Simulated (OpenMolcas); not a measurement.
# Cl, step by step

We compute a series of 9 runs (ROHF/6-31G*, CASSCF(7,4)/6-31G*, CASPT2(7,4)/6-31G*, CASPT2[IPEA 0](7,4)/6-31G*, SC-NEVPT2(7,4)/6-31G*, PC-NEVPT2(7,4)/6-31G*, MC-PDFT[tPBE](7,4)/6-31G*, MC-PDFT[ftPBE](7,4)/6-31G*, and more) of Cl. 

The results are computed with OpenMolcas 26.06.

88 further runs of the same task are left out: 88 set aside as unsound or not needed.

## Step 1: A single-point energy at ROHF/6-31G(d) (spherical functions) (run 1)

The input, coord.xyz:

```xyz
1

Cl     0.000000     0.000000     0.000000
```

The input, step1.inp:

```
* Cl Hartree-Fock
&GATEWAY
BasLib = $CurrDir
Coord = coord.xyz
Basis = 6-31Gs
Group = NoSym
&SEWARD
&SCF
UHF
Spin = 2
PrOrbitals = 0
&RASSCF
FileOrb = $Project.UnaOrb
Spin = 2
Nactel = 1 0 0
Inactive = 8
Ras2 = 1
OutOrbitals = Canonical
OrbListing = Nothing
```

The basis set 6-31G* is read from a file made from the Basis Set Exchange's data (not shown).

Launch:

```console
$ export MOLCAS_MEM=1860
$ pymolcas step1.inp > step1.log
```

Log:

```text
--- Start Module: gateway ---
[...]
--- Stop Module: gateway /rc=_RC_ALL_IS_WELL_ ---
[...]
      Basis functions           18
[...]
--- Start Module: scf ---
[...]
       Convergence after   8 Iterations
[...]
::    Total SCF energy                               -459.4465087523
[...]
      Total spin, S                                     0.5024915710
[...]
--- Stop Module: scf /rc=_RC_ALL_IS_WELL_ ---
--- Start Module: rasscf ---
[...]
      Number of active orbitals                  1
[...]
      Spin quantum number                      0.5
[...]
      Active orbitals                            1
[...]
      Number of CSFs                             1
[...]
      Number of root(s) required                 1
[...]
      Convergence after  7 iterations
[...]
      printout of CI-coefficients larger than  0.05 for root  1
      energy=    -459.442781
      conf/sym  1     Coeff  Weight
             1  u   1.00000 1.00000
      Natural orbitals and occupation numbers for root  1
      sym 1:   1.000000
      ************************************************************************************************************************
      *                                                    Final results                                                     *
[...]
::    RASSCF root number  1 Total energy:   -459.44278076
[...]
      Total electronic charge=   17.000000
      Total            charge=   -0.000000
[...]
      Dipole Moment (debye):
      Origin of the operator (angstrom)=    0.0000    0.0000    0.0000
                   X=  6.2640E-15               Y=  3.7431E-15               Z=  2.9345E-15           Total=  7.8651E-15
      Quadrupole Moment (debye*angstrom):
[...]
--- Stop Module: rasscf /rc=_RC_ALL_IS_WELL_ ---
[...]
```

Wall time 3 s (1 thread of Intel Xeon Platinum 8259CL at 2.50GHz (Skylake/Cascade Lake), shared host); peak memory 0.37 GiB.

## Step 2: The Cl atom: a single-point energy at CASSCF(7,4)/6-31G(d) (spherical functions) (run 2)

coord.xyz is that of step 1.

The input, step2.inp:

```
&GATEWAY
BasLib
$CurrDir
Coord
coord.xyz
Basis
6-31Gs
Group
NoSym
&SEWARD
&RASSCF
FileOrb
$CurrDir/step1.RasOrb
Spin
2
Nactel
7 0 0
Inactive
5
Ras2
4
OrbListing
Nothing
OrbAppear
Compact
```

The basis set 6-31G* is read from a file made from the Basis Set Exchange's data (not shown).

Run the same way, it converges to -459.44278 Eh (log not shown).

Runs 3 to 7 aren't shown in full; the table further down has their settings and results.

## Step 3: The Cl atom: a single-point energy at MC-PDFT[ftPBE](7,4)/6-31G(d) (spherical functions) (run 8)

coord.xyz is that of step 2.

The input, step8.input:

```
* Cl MC-PDFT
>>> EXPORT MOLCAS_PRINT=2

&GATEWAY
 BASLIB=$CurrDir
 COORD=coord.xyz
 BASIS=6-31Gs
 GROUP=NoSym

&SEWARD

&RASSCF
 FILEORB=$CurrDir/step2.RasOrb
 SPIN=2
 NACTEL=7 0 0
 INACTIVE=5
 RAS2=4
 ORBLISTING=Nothing
 ORBAPPEAR=Compact

&MCPDFT
 KSDFT=FT:PBE
```

The basis set 6-31G* is read from a file made from the Basis Set Exchange's data (not shown).

Launch:

```console
$ export MOLCAS_MEM=1860
$ pymolcas step8.input > step8.log
```

Log:

```text
--- Start Module: gateway ---
[...]
--- Stop Module: gateway /rc=_RC_ALL_IS_WELL_ ---
[...]
      Basis functions           18
[...]
--- Start Module: rasscf ---
[...]
      Number of active orbitals                  4
[...]
      Spin quantum number                      0.5
[...]
      Active orbitals                            4
[...]
      Number of CSFs                             4
[...]
      Number of root(s) required                 1
[...]
 ###    WARNING: Problems in orbital optimization.                           ###
 ###############################################################################
  Warning: In symmetry  1, orbital p=   6 has diagonal density matrix element D(p,p) close to two. (2 - D(p,p))=  4.440892E-16
[...]
 ###    WARNING: Problems in orbital optimization.                           ###
 ###############################################################################
  Warning: In symmetry  1, orbital p=   6 has diagonal density matrix element D(p,p) close to two. (2 - D(p,p))=  0.000000E+00
[...]
 ###    WARNING: Problems in orbital optimization.                           ###
 ###############################################################################
  Warning: In symmetry  1, orbital p=   6 has diagonal density matrix element D(p,p) close to two. (2 - D(p,p))=  8.881784E-16
[...]
      Convergence after  4 iterations
[...]
      printout of CI-coefficients larger than  0.05 for root  1
      energy=    -459.442781
      conf/sym  1111     Coeff  Weight
             1  222u   1.00000 1.00000
      Natural orbitals and occupation numbers for root  1
      sym 1:   2.000000   2.000000   2.000000   1.000000
      ************************************************************************************************************************
      *                                                    Final results                                                     *
[...]
::    RASSCF root number  1 Total energy:   -459.44278076
[...]
      Total electronic charge=   17.000000
      Total            charge=   -0.000000
[...]
      Dipole Moment (debye):
      Origin of the operator (angstrom)=    0.0000    0.0000    0.0000
                   X=  2.1383E-15               Y= -3.6028E-15               Z=  8.1621E-16           Total=  4.2683E-15
      Quadrupole Moment (debye*angstrom):
[...]
--- Stop Module: rasscf /rc=_RC_ALL_IS_WELL_ ---
--- Start Module: mcpdft ---
[...]
::    MCPDFT root number  1 Total energy:   -460.00536481
--- Stop Module: mcpdft /rc=_RC_ALL_IS_WELL_ ---
[...]
```

It took 2.7 s on 1 thread of Intel Xeon Platinum 8259CL at 2.50GHz (Skylake/Cascade Lake), shared host; peak memory 0.37 GiB.

## Step 4: The Cl atom: a single-point energy at MRCI(7,4)/6-31G(d) (spherical functions) (run 9)

coord.xyz is that of step 3.

The input, step9.input:

```
&GATEWAY
 BASLIB
 $CurrDir
 COORD
 coord.xyz
 BASIS
 6-31Gs
 GROUP
 NoSym

&SEWARD

&RASSCF
 FILEORB
 $CurrDir/step2.RasOrb
 SPIN
 2
 NACTEL
 7 0 0
 INACTIVE
 5
 RAS2
 4
 ORBLISTING
 Nothing
 ORBAPPEAR
 Compact

&MOTRA
 LUMORB
 FROZEN
 5

&GUGA
 ELECTRONS
 7
 SPIN
 2
 INACTIVE
 0
 ACTIVE
 4
 CIALL
 1

&MRCI
 SDCI
```

The basis set 6-31G* is read from a file made from the Basis Set Exchange's data (not shown).

Run the same way, it converges to -459.56276 Eh (log not shown).

## Step 5: All runs side by side

| run | level | active rule | inactive | energy (Eh) | dipole moment (D) of the reference | wall time |
| --- | --- | --- | --- | --- | --- | --- |
| 1 | ROHF/6-31G* (spherical functions) | – | – | -459.442781 | 0.00 | 3 s |
| 2 | CASSCF(7,4)/6-31G* (spherical functions) | full valence | 5 | -459.442781 | 0.00 | 2.7 s |
| 3 | CASPT2(7,4)/6-31G* (spherical functions) | full valence | 5 | -459.550467 | 0.00 | 3.3 s |
| 4 | CASPT2[IPEA 0](7,4)/6-31G* (spherical functions) | full valence | 5 | -459.553541 | 0.00 | 2.6 s |
| 5 | SC-NEVPT2(7,4)/6-31G* (spherical functions) | full valence | 5 | -459.537353 | 0.00 | 2.8 s |
| 6 | PC-NEVPT2(7,4)/6-31G* (spherical functions) | full valence | 5 | -459.537854 | 0.00 | 2.5 s |
| 7 | MC-PDFT[tPBE](7,4)/6-31G* (spherical functions) | full valence | 5 | -459.915802 | 0.00 | 2.6 s |
| 8 | MC-PDFT[ftPBE](7,4)/6-31G* (spherical functions) | full valence | 5 | -460.005365 | 0.00 | 2.7 s |
| 9 | MRCI(7,4)/6-31G* (spherical functions) | full valence | 5 | -459.562765 | 0.00 | 2.6 s |

## Step 6: What came out

```
                                      quantity          value
                  Cl atom, run 9: total energy  -459.56276 Eh
Cl atom, run 9: dipole moment (CASSCF density)         0.00 D
```

What this shows: Below the ROHF energy at the same shape and in the same basis (6-31G*): CASSCF(7,4) +0.0 mEh; CASPT2(7,4) -107.7 mEh; CASPT2[IPEA 0](7,4) -110.8 mEh; SC-NEVPT2(7,4) -94.6 mEh; PC-NEVPT2(7,4) -95.1 mEh; MRCI(7,4) -120.0 mEh. Active-space methods hold only the correlation inside their space unless a perturbation or CI step follows. All runs together took 25 s, the longest 3.3 s.
